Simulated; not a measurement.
**4 H2O + 1 H2CO in a periodic box: molecular dynamics**

The plan is to see how the packed molecules move, order and perhaps react. The start is relaxed first. Runs: 300 steps of 0.5 fs under a Langevin thermostat at 500 K; 400 steps of 0.5 fs at constant energy, with velocities drawn for 500 K. The molecules were packed at random to 0.937 g/cm³.

All numbers below are computed with an electronic-structure code (DFT PBE, plane waves, PAW, scalar-relativistic, no spin polarisation).

**1. The structure to begin with**

The cell holds 16 atoms (CH10O5): a = 5.657 Å, b = 5.657 Å, c = 5.657 Å, α = 90.00°, β = 90.00°, γ = 90.00°.

As a file:

```xyz
16
Lattice="5.6567 0.0000 0.0000 0.0000 5.6567 0.0000 0.0000 0.0000 5.6567" Properties=species:S:1:pos:R:3 pbc="T T T"
O     5.7094    5.5530    4.7205
H     6.1273    5.8089    3.8851
H     5.0814    4.8609    4.4661
O     4.1291    2.1768    2.6671
H     4.3659    1.2955    2.9916
H     4.7029    2.7736    3.1698
O     1.1851    3.2166    1.0723
H     0.5393    3.9067    0.8607
H     0.6525    2.4105    1.1410
O     3.9063    4.5919    2.3098
H     3.3843    5.4063    2.3586
H     4.4241    4.6938    1.4976
O     3.5330    3.8128    5.5148
C     3.0979    2.7042    5.2496
H     2.3802    2.5357    4.4281
H     3.3965    1.8049    5.8156
```

**2. Preparing the start**

Input file input.yaml:

```yaml
accuracy: low
crystal:
  lattice:
    - [5.656653, 0.0, 0.0]
    - [0.0, 5.656653, 0.0]
    - [0.0, 0.0, 5.656653]
  atoms:
    - { symbol: O, position: [1.0093311, 0.9816768, 0.834509] }
    - { symbol: H, position: [1.0832013, 1.0269173, 0.6868108] }
    - { symbol: H, position: [0.8983069, 0.8593307, 0.7895275] }
    - { symbol: O, position: [0.7299469, 0.3848281, 0.4715055] }
    - { symbol: H, position: [0.7718226, 0.229024, 0.5288623] }
    - { symbol: H, position: [0.8313967, 0.4903294, 0.5603632] }
    - { symbol: O, position: [0.2095078, 0.5686346, 0.1895604] }
    - { symbol: H, position: [0.095347, 0.6906445, 0.1521548] }
    - { symbol: H, position: [0.1153588, 0.4261326, 0.2017017] }
    - { symbol: O, position: [0.690566, 0.8117663, 0.4083358] }
    - { symbol: H, position: [0.5982938, 0.9557442, 0.4169663] }
    - { symbol: H, position: [0.7821042, 0.8297753, 0.2647576] }
    - { symbol: O, position: [0.6245743, 0.6740332, 0.9749207] }
    - { symbol: C, position: [0.547652, 0.4780504, 0.9280348] }
    - { symbol: H, position: [0.4207776, 0.4482749, 0.7828077] }
    - { symbol: H, position: [0.600442, 0.3190737, 1.0281057] }
basis:
  ecutwfc: 420.0
kpoints:
  mp_grid: { grid: [1, 1, 1] }
hamiltonian:
  xc: pbe
scf:
  occupations: { method: fermi_dirac, width: 0.02 }
  lower_state_search: "off"
relax:
  f_tol: 0.3
  max_steps: 15
  adjacent_minimum: "off"
```

On the command line:

```
$ dft run input.yaml --threads 1 --pin off --max-ram 3072MiB --backend cpu --events-out ev --progress --plain --runs-dir out
```

What it wrote (excerpt; [...] marks lines left out):

```text
Warning: RAYON_NUM_THREADS=1 ignored (pool sized by the plan → 1); use --threads N
[...]
Pseudopotentials: kind: paw
Pseudopotential: O, paw, valence charge 6, recommended cutoff 420 eV (normal), O.paw
Pseudopotential: H, paw, valence charge 1, recommended cutoff 420 eV (normal), H.paw
Pseudopotential: C, paw, valence charge 4, recommended cutoff 420 eV (normal), C.paw
Functional definition: PBE
[...]
Crystal: 16 atoms, lattice volume = 181.000 Å³
Basis set: ecut = 420 eV, 3575 PW (Γ), exchange–correlation on 80×80×80 points (8 copies of the dense FFT grid, shifted against one another)
Bands: 38, of which v1, the nominal top of the filled ones, is band 22 counted from 1 (21 counted from 0)
Symmetry: 1 space group operations
Space group: P1 (ITA 1), of the structure as read, at distance tolerance 5.7e-5 Å
k-points: 1
[...]
SCF iter   1: F=—  HF=-3245.731950 eV  |F-HF|=—  |Δ(HF+E_count)|=         —  Δρ=5.50e-3  dr2=6.43e-2  ethr=1.77e-3  ⟨swp⟩=6.0  Hψ=190  notcnv=0  defer=1
[...]
relax step   1: F+E_penalty+E_count = -3245.71174269 eV  Δ(F+E_penalty+E_count) = +0.000e0 eV  max|allowed force component| = 1.332e0 eV/Å  Δτ_max = 0.0000 Å  (6 SCF iters, dr2 threshold 1.00e-4 eV, accepted)
[...]
relax step   3: F+E_penalty+E_count = -3246.53653805 eV  Δ(F+E_penalty+E_count) = -3.254e-1 eV  max|allowed force component| = 2.560e0 eV/Å  Δτ_max = 0.1950 Å  (7 SCF iters, dr2 threshold 1.00e-4 eV, accepted)
[...]
relax step   4: F+E_penalty+E_count = -3246.79918900 eV  Δ(F+E_penalty+E_count) = -2.627e-1 eV  max|allowed force component| = 9.203e-1 eV/Å  Δτ_max = 0.1950 Å  (7 SCF iters, dr2 threshold 1.00e-4 eV, accepted)
[...]
```

**3. More of the same log: start relaxed**

The log, continued:

```text
relax step   5: F+E_penalty+E_count = -3246.93703980 eV  Δ(F+E_penalty+E_count) = -1.379e-1 eV  max|allowed force component| = 5.223e-1 eV/Å  Δτ_max = 0.2000 Å  (6 SCF iters, dr2 threshold 1.00e-4 eV, accepted)
preconditioner: auto → Resta (q_TF=auto, 2.155 Å⁻¹)  ε∞=2.2  [insulator: Δε(μ)=4.120 eV  Ē_g=16.701 eV  σ=0.020 eV  W_gap=1.00  n_scr=26 (ndim 8)  ℏωp=18.3 eV  f_vac=0.278  D(μ)=0.00/eV (n_scr^D=0)  ε∞_Penn≈2.2]
relax step   6: F+E_penalty+E_count = -3247.04852817 eV  Δ(F+E_penalty+E_count) = -1.115e-1 eV  max|allowed force component| = 8.195e-1 eV/Å  Δτ_max = 0.1909 Å  (9 SCF iters, accepted)
preconditioner: auto → Resta (q_TF=auto, 2.155 Å⁻¹)  ε∞=2.2  [insulator: Δε(μ)=4.240 eV  Ē_g=16.867 eV  σ=0.020 eV  W_gap=1.00  n_scr=26 (ndim 8)  ℏωp=18.3 eV  f_vac=0.282  D(μ)=0.00/eV (n_scr^D=0)  ε∞_Penn≈2.2  vacuum switching on, ρ_ref=2.1e-2 e/Å³]
relax step   7: F+E_penalty+E_count = -3247.16870819 eV  Δ(F+E_penalty+E_count) = -1.202e-1 eV  max|allowed force component| = 3.559e-1 eV/Å  Δτ_max = 0.2000 Å  (6 SCF iters, dr2 threshold 1.00e-4 eV, accepted)
preconditioner: auto → Resta (q_TF=auto, 2.155 Å⁻¹)  ε∞=2.2  [insulator: Δε(μ)=4.215 eV  Ē_g=16.872 eV  σ=0.020 eV  W_gap=1.00  n_scr=26 (ndim 8)  ℏωp=18.3 eV  f_vac=0.285  D(μ)=0.00/eV (n_scr^D=0)  ε∞_Penn≈2.2  vacuum switching on, ρ_ref=2.1e-2 e/Å³]
relax step   8: F+E_penalty+E_count = -3247.24681402 eV  Δ(F+E_penalty+E_count) = -7.811e-2 eV  max|allowed force component| = 2.198e-1 eV/Å  Δτ_max = 0.2000 Å  (8 SCF iters, accepted)
preconditioner: auto → Resta (q_TF=auto, 2.155 Å⁻¹)  ε∞=2.2  [insulator: Δε(μ)=4.186 eV  Ē_g=16.875 eV  σ=0.020 eV  W_gap=1.00  n_scr=26 (ndim 8)  ℏωp=18.3 eV  f_vac=0.285  D(μ)=0.00/eV (n_scr^D=0)  ε∞_Penn≈2.2  vacuum switching on, ρ_ref=2.1e-2 e/Å³]
relax step   9: F+E_penalty+E_count = -3247.30630044 eV  Δ(F+E_penalty+E_count) = -5.949e-2 eV  max|allowed force component| = 3.653e-1 eV/Å  Δτ_max = 0.1948 Å  (8 SCF iters, accepted)
preconditioner: auto → Resta (q_TF=auto, 2.155 Å⁻¹)  ε∞=2.2  [insulator: Δε(μ)=4.248 eV  Ē_g=16.877 eV  σ=0.020 eV  W_gap=1.00  n_scr=26 (ndim 8)  ℏωp=18.3 eV  f_vac=0.289  D(μ)=0.00/eV (n_scr^D=0)  ε∞_Penn≈2.2]
relax step  10: F+E_penalty+E_count = -3247.35918997 eV  Δ(F+E_penalty+E_count) = -5.289e-2 eV  max|allowed force component| = 5.377e-1 eV/Å  Δτ_max = 0.1912 Å  (9 SCF iters, accepted)
preconditioner: auto → Resta (q_TF=auto, 2.155 Å⁻¹)  ε∞=2.2  [insulator: Δε(μ)=4.069 eV  Ē_g=16.855 eV  σ=0.020 eV  W_gap=1.00  n_scr=26 (ndim 8)  ℏωp=18.3 eV  f_vac=0.293  D(μ)=0.00/eV (n_scr^D=0)  ε∞_Penn≈2.2]
relax step  11: F+E_penalty+E_count = -3247.25961618 eV  Δ(F+E_penalty+E_count) = +9.957e-2 eV  max|allowed force component| = 1.522e0 eV/Å  Δτ_max = 0.1971 Å  (6 SCF iters, dr2 threshold 1.00e-4 eV, rejected (line search))
preconditioner: auto → Resta (q_TF=auto, 2.155 Å⁻¹)  ε∞=2.2  [insulator: Δε(μ)=4.221 eV  Ē_g=16.948 eV  σ=0.020 eV  W_gap=1.00  n_scr=26 (ndim 8)  ℏωp=18.3 eV  f_vac=0.285  D(μ)=0.00/eV (n_scr^D=0)  ε∞_Penn≈2.2]
relax step  12: F+E_penalty+E_count = -3247.40245700 eV  Δ(F+E_penalty+E_count) = -4.327e-2 eV  max|allowed force component| = 4.084e-1 eV/Å  Δτ_max = 0.0985 Å  (9 SCF iters, accepted)
preconditioner: auto → Resta (q_TF=auto, 2.155 Å⁻¹)  ε∞=2.2  [insulator: Δε(μ)=4.269 eV  Ē_g=16.981 eV  σ=0.020 eV  W_gap=1.00  n_scr=26 (ndim 8)  ℏωp=18.3 eV  f_vac=0.292  D(μ)=0.00/eV (n_scr^D=0)  ε∞_Penn≈2.2]
relax step  13: F+E_penalty+E_count = -3247.44270438 eV  Δ(F+E_penalty+E_count) = -4.025e-2 eV  max|allowed force component| = 1.378e-1 eV/Å  Δτ_max = 0.0977 Å  (7 SCF iters, dr2 threshold 9.62e-5 eV, accepted)
preconditioner: auto → Resta (q_TF=auto, 2.155 Å⁻¹)  ε∞=2.2  [insulator: Δε(μ)=4.265 eV  Ē_g=16.965 eV  σ=0.020 eV  W_gap=1.00  n_scr=26 (ndim 8)  ℏωp=18.3 eV  f_vac=0.290  D(μ)=0.00/eV (n_scr^D=0)  ε∞_Penn≈2.2]
[...]
relax step  14: F+E_penalty+E_count = -3247.44270476 eV  Δ(F+E_penalty+E_count) = -3.869e-7 eV  max|allowed force component| = 1.374e-1 eV/Å  Δτ_max = 0.0000 Å  (4 SCF iters, accepted)
SCF converged after 4 iterations
Free energy (F): -3247.442705 eV
Harris-Foulkes:  -3247.442705 eV  (|F-HF|=1.21e-9)
Internal energy: -3247.442705 eV  (E = F + TS)
E sigma→0 (E₀):  -3247.442705 eV
Fermi energy:    -0.297139 eV
--- Per-component energies (eV) ---
  E_band       = -431.426692
  E_kinetic    = 1098.029054
  E_local      = -3529.467426  (includes V_loc(G=0)·N_el)
  E_nonlocal   = 285.650563
  E_hartree    = 1273.198276
  E_xc         = -500.505373
  E_vxc        = -637.395355  (∫ρ·V_xc dr)
  E_paw        = -897.320984  (= ΣΔE_a)
  E_vpaw       = -194.639222  (= ΣTr[D̂ρ^β])
  E_aug_tail   = 0.000141  (compensation charges beyond the density's cutoff)
  E_ewald      = -977.026956
  E_smearing   = -0.000000  (= −TS)
  E_closure    = 0.000000  (closes the sum)
  Σ components = -3247.442705   (vs F -3247.442705, Δ=0.00e0)
--- Forces (eV/Å), atoms counted from 1 ---
  atom   1  O     -0.07488953    -0.04432017    -0.06357596
  atom   2  H     -0.00436351     0.01662764     0.03085286
  atom   3  H      0.09669527     0.04308682     0.00384954
  atom   4  O     -0.03428757     0.04128324     0.02029373
  atom   5  H      0.01920231    -0.06121979     0.00874068
  atom   6  H      0.00036118    -0.04040856    -0.03963344
  atom   7  O      0.04624728     0.00577573     0.02618442
  atom   8  H     -0.03523848    -0.07352959     0.08446578
  atom   9  H     -0.01245787     0.05521525    -0.00354308
  atom  10  O     -0.05491416     0.00064109    -0.13742976
  atom  11  H      0.06236999    -0.01104231     0.00518351
  atom  12  H      0.05999966     0.03077591     0.07563423
  atom  13  O     -0.06302173     0.02499090    -0.03889803
  atom  14  C     -0.03466144    -0.06214269    -0.03253756
  atom  15  H      0.10465592    -0.00847823     0.11118325
  atom  16  H     -0.07571006     0.08276648    -0.05075183
  max |Σ_I F_I| component: 2.17e-5 eV/Å
--- Relaxed structure (14 steps of the walk, 13 accepted, 0 SCFs on fresh bases) ---
  F+E_penalty+E_count = -3247.44270476 eV   max|allowed force component| = 1.374e-1 eV/Å
  atoms:
    - { symbol: O, position: [1.0158822551651485, 0.9702120130204169, 0.7998562236024283] }
    - { symbol: H, position: [1.0679996275071615, 0.8866932606904586, 0.6584340357995564] }
    - { symbol: H, position: [0.867061164024227, 0.8894584287438037, 0.8381131483458921] }
    - { symbol: O, position: [0.8844585569052108, 0.3263665497100139, 0.49748099760044096] }
    - { symbol: H, position: [0.9268769078340074, 0.22604903361177517, 0.6346816932041183] }
    - { symbol: H, position: [0.8043094248554944, 0.4647017412324996, 0.5606043770741448] }
    - { symbol: O, position: [0.22919128708536898, 0.5763786103773152, 0.24933350067974752] }
    - { symbol: H, position: [0.12335108175238432, 0.7092132912778532, 0.21399328755008915] }
    - { symbol: H, position: [0.12062405189717602, 0.4603970007340397, 0.3236497936191627] }
    - { symbol: O, position: [0.7937817147896238, 0.8417392484422831, 0.3283071286691932] }
    - { symbol: H, position: [0.7516525358252002, 1.008350233285978, 0.3415206538582131] }
    - { symbol: H, position: [0.6889568488660425, 0.7742210051582379, 0.20819889955827584] }
    - { symbol: O, position: [0.5926026969717552, 0.6533902174405711, 0.9036025272011856] }
    - { symbol: C, position: [0.4290941032810884, 0.5107501140513707, 0.8975032196266376] }
    - { symbol: H, position: [0.25632457374859674, 0.5534224940276751, 0.8116853427127619] }
    - { symbol: H, position: [0.45646216949151575, 0.3228927581957097, 0.9519589708981531] }
```

It took 12 s on 1 thread of Arm Neoverse V2, shared host; peak memory 0.3 GiB.

The steps of the relaxation:

```tsv
step	energy from step 1 (eV/cell)	largest force component (eV/Å)
1	0.0000	1.3319
2	-0.4994	1.8315
3	-0.8248	2.5598
4	-1.0874	0.9203
5	-1.2253	0.5223
6	-1.3368	0.8195
7	-1.4570	0.3559
8	-1.5351	0.2198
9	-1.5946	0.3653
10	-1.6474	0.5377
11x	-1.5479	1.5221
12	-1.6907	0.4084
13	-1.7310	0.1378
14	-1.7310	0.1374
```

Step 1 is the start. Step 14 solves the same geometry again. 1 step was tried and not accepted (marked x).

The atom that moved most is H15, by 1.12 Å.

**4. Run 1**

300 steps of 0.5 fs under a Langevin thermostat at 500 K, from the relaxed start.

Input file input.yaml:

```yaml
accuracy: low
crystal:
  lattice:
    - [5.656653, 0.0, 0.0]
    - [0.0, 5.656653, 0.0]
    - [0.0, 0.0, 5.656653]
  atoms:
    - { symbol: O, position: [1.01588226, 0.97021201, 0.79985622] }
    - { symbol: H, position: [1.06799963, 0.88669326, 0.65843404] }
    - { symbol: H, position: [0.86706116, 0.88945843, 0.83811315] }
    - { symbol: O, position: [0.88445856, 0.32636655, 0.497481] }
    - { symbol: H, position: [0.92687691, 0.22604903, 0.63468169] }
    - { symbol: H, position: [0.80430942, 0.46470174, 0.56060438] }
    - { symbol: O, position: [0.22919129, 0.57637861, 0.2493335] }
    - { symbol: H, position: [0.12335108, 0.70921329, 0.21399329] }
    - { symbol: H, position: [0.12062405, 0.460397, 0.32364979] }
    - { symbol: O, position: [0.79378171, 0.84173925, 0.32830713] }
    - { symbol: H, position: [0.75165254, 1.00835023, 0.34152065] }
    - { symbol: H, position: [0.68895685, 0.77422101, 0.2081989] }
    - { symbol: O, position: [0.5926027, 0.65339022, 0.90360253] }
    - { symbol: C, position: [0.4290941, 0.51075011, 0.89750322] }
    - { symbol: H, position: [0.25632457, 0.55342249, 0.81168534] }
    - { symbol: H, position: [0.45646217, 0.32289276, 0.95195897] }
basis:
  ecutwfc: 420.0
kpoints:
  mp_grid: { grid: [1, 1, 1] }
hamiltonian:
  xc: pbe
scf:
  occupations: { method: fermi_dirac, width: 0.02 }
  lower_state_search: "off"
md:
  timestep: 0.5
  n_steps: 300
  ensemble: nvt_langevin
  temperature: 500.0
  initial_velocities: maxwell_boltzmann
  seed: 246126
  friction: 0.02
```

On the command line:

```
$ dft run input.yaml --threads 1 --pin off --max-ram 3072MiB --backend cpu --events-out ev --progress --plain --runs-dir out
```

What it wrote (excerpt; [...] marks lines left out):

```text
Warning: md: disabling space-group detection — thermal motion breaks the input geometry's symmetry, so no spatial operation reduces the k-mesh or symmetrises the density; time reversal is kept, so that k and −k are solved as one point where they differ and the mesh holds both, and exact [...]
Warning: RAYON_NUM_THREADS=1 ignored (pool sized by the plan → 1); use --threads N
[...]
Pseudopotentials: kind: paw
Pseudopotential: O, paw, valence charge 6, recommended cutoff 420 eV (normal), O.paw
Pseudopotential: H, paw, valence charge 1, recommended cutoff 420 eV (normal), H.paw
[...]
md step     3: t =     1.50 fs  T =   410.3 K  F+E_penalty+E_count = -3247.23135820 eV  E_kin = 0.848635 eV  (8 SCF iters)
[...]
md step     6: t =     3.00 fs  T =   346.7 K  F+E_penalty+E_count = -3247.04068610 eV  E_kin = 0.716932 eV  (6 SCF iters)
[...]
md step     9: t =     4.50 fs  T =   393.8 K  F+E_penalty+E_count = -3247.13329587 eV  E_kin = 0.814481 eV  (6 SCF iters)
[...]
md step    11: t =     5.50 fs  T =   427.2 K  F+E_penalty+E_count = -3247.15722717 eV  E_kin = 0.883451 eV  (6 SCF iters)
md step    12: t =     6.00 fs  T =   422.4 K  F+E_penalty+E_count = -3247.12295267 eV  E_kin = 0.873555 eV  (6 SCF iters)
```

**5. The output, continued: dynamics from the start**

Output, continued (excerpt; [...] marks lines left out):

```text
md step    13: t =     6.50 fs  T =   416.6 K  F+E_penalty+E_count = -3247.06102257 eV  E_kin = 0.861552 eV  (6 SCF iters)
[...]
md step    29: t =    14.50 fs  T =   336.1 K  F+E_penalty+E_count = -3246.90879690 eV  E_kin = 0.695039 eV  (6 SCF iters)
[...]
md step    45: t =    22.50 fs  T =   347.2 K  F+E_penalty+E_count = -3246.85384932 eV  E_kin = 0.718150 eV  (6 SCF iters)
[...]
  atom   3  H     -0.51685140    -0.51877144    -0.35662880
  atom   4  O     -2.01488800    -0.04137921    -0.99145631
  atom   5  H      0.69103324    -0.28740455     0.80341229
  atom   6  H      1.36487875     0.34228514     0.08620804
  atom   7  O      0.39581538     1.40284887    -1.24065926
  atom   8  H      0.01703640    -1.43376050     1.10880091
[...]
--- MD trajectory: 300 steps, t = 0.0 → 150.0 fs ---
  final state: T = 616.7 K   F+E_penalty+E_count = -3246.56465061 eV   E_kin = 1.275443 eV
```

Wall time 3.3 min (1 thread of Arm Neoverse V2, shared host); peak memory 0.3 GiB.

**6. Frames and traces**

One step in 16; energies are changes from step 0; msd is the mean square displacement from the start, the centre of mass held:

```tsv
time (fs)	T (K)	potential energy change (meV/atom)	msd H (Å²)	msd O (Å²)	msd C (Å²)
0.0	469	0.0	0.000	0.000	0.000
8.0	334	31.9	0.034	0.003	0.011
16.0	314	34.3	0.067	0.008	0.042
24.0	329	37.4	0.114	0.016	0.046
32.0	578	26.2	0.155	0.022	0.039
40.0	459	36.3	0.183	0.037	0.026
48.0	489	37.6	0.277	0.048	0.024
56.0	459	43.3	0.420	0.059	0.037
64.0	434	48.1	0.476	0.072	0.042
72.0	460	44.9	0.553	0.082	0.055
80.0	408	49.5	0.631	0.095	0.053
88.0	517	38.7	0.659	0.112	0.078
96.0	445	54.5	0.691	0.132	0.113
104.0	498	51.5	0.796	0.162	0.133
112.0	663	39.0	1.035	0.193	0.170
120.0	573	44.7	1.228	0.231	0.209
128.0	485	63.1	1.389	0.265	0.258
136.0	585	43.9	1.517	0.300	0.248
144.0	496	64.9	1.520	0.330	0.253
150.0	617	54.9	1.536	0.362	0.259
```

time (fs), T (K) and a bar:
```
      0.0        469 ################
      6.5        417 ############
     13.0        257 
     19.5        436 ##############
     26.0        302 ###
     32.5        560 ########################
     39.0        529 #####################
     45.5        377 #########
     52.0        537 ######################
     58.5        480 #################
     65.0        416 ############
     71.5        467 ################
     78.5        436 ##############
     85.0        494 ##################
     91.5        444 ###############
     98.0        505 ###################
    104.5        516 ####################
    111.0        643 ##############################
    117.5        603 ###########################
    124.0        520 ####################
    130.5        601 ###########################
    137.0        513 ####################
    143.5        529 #####################
    150.0        617 ############################
```

Pair distribution over the second half of the run:

```tsv
r (Å)	g H–H	g O–H	g O–O
0.68	0.00	0.00	0.00
0.84	0.00	2.00	0.00
1.00	0.00	12.94	0.00
1.16	0.00	0.05	0.00
1.32	0.16	0.00	0.00
1.48	1.89	0.03	0.00
1.64	1.29	0.08	0.00
1.80	0.37	0.58	0.00
1.96	0.67	1.22	0.00
2.12	0.72	1.13	0.00
2.28	1.01	0.43	0.00
2.44	1.20	0.47	0.16
2.60	1.11	0.75	0.47
2.76	1.18	0.98	1.94
```

First peaks of g(r) (not always the tallest), and, where a minimum follows, the mean number of second-named atoms round a first-named one up to the next minimum:

```tsv
pair	peak (Å)	height	minimum (Å)	neighbours
H–H	1.56	2.2	1.80	0.9
O–H	1.00	12.9	1.24	1.6
```

Maxima of the velocity power spectrum (cm⁻¹, relative height; resolution about 440 cm⁻¹): 440 (72), 1060 (27), 3560 (29).

[end of part 1 of 2]
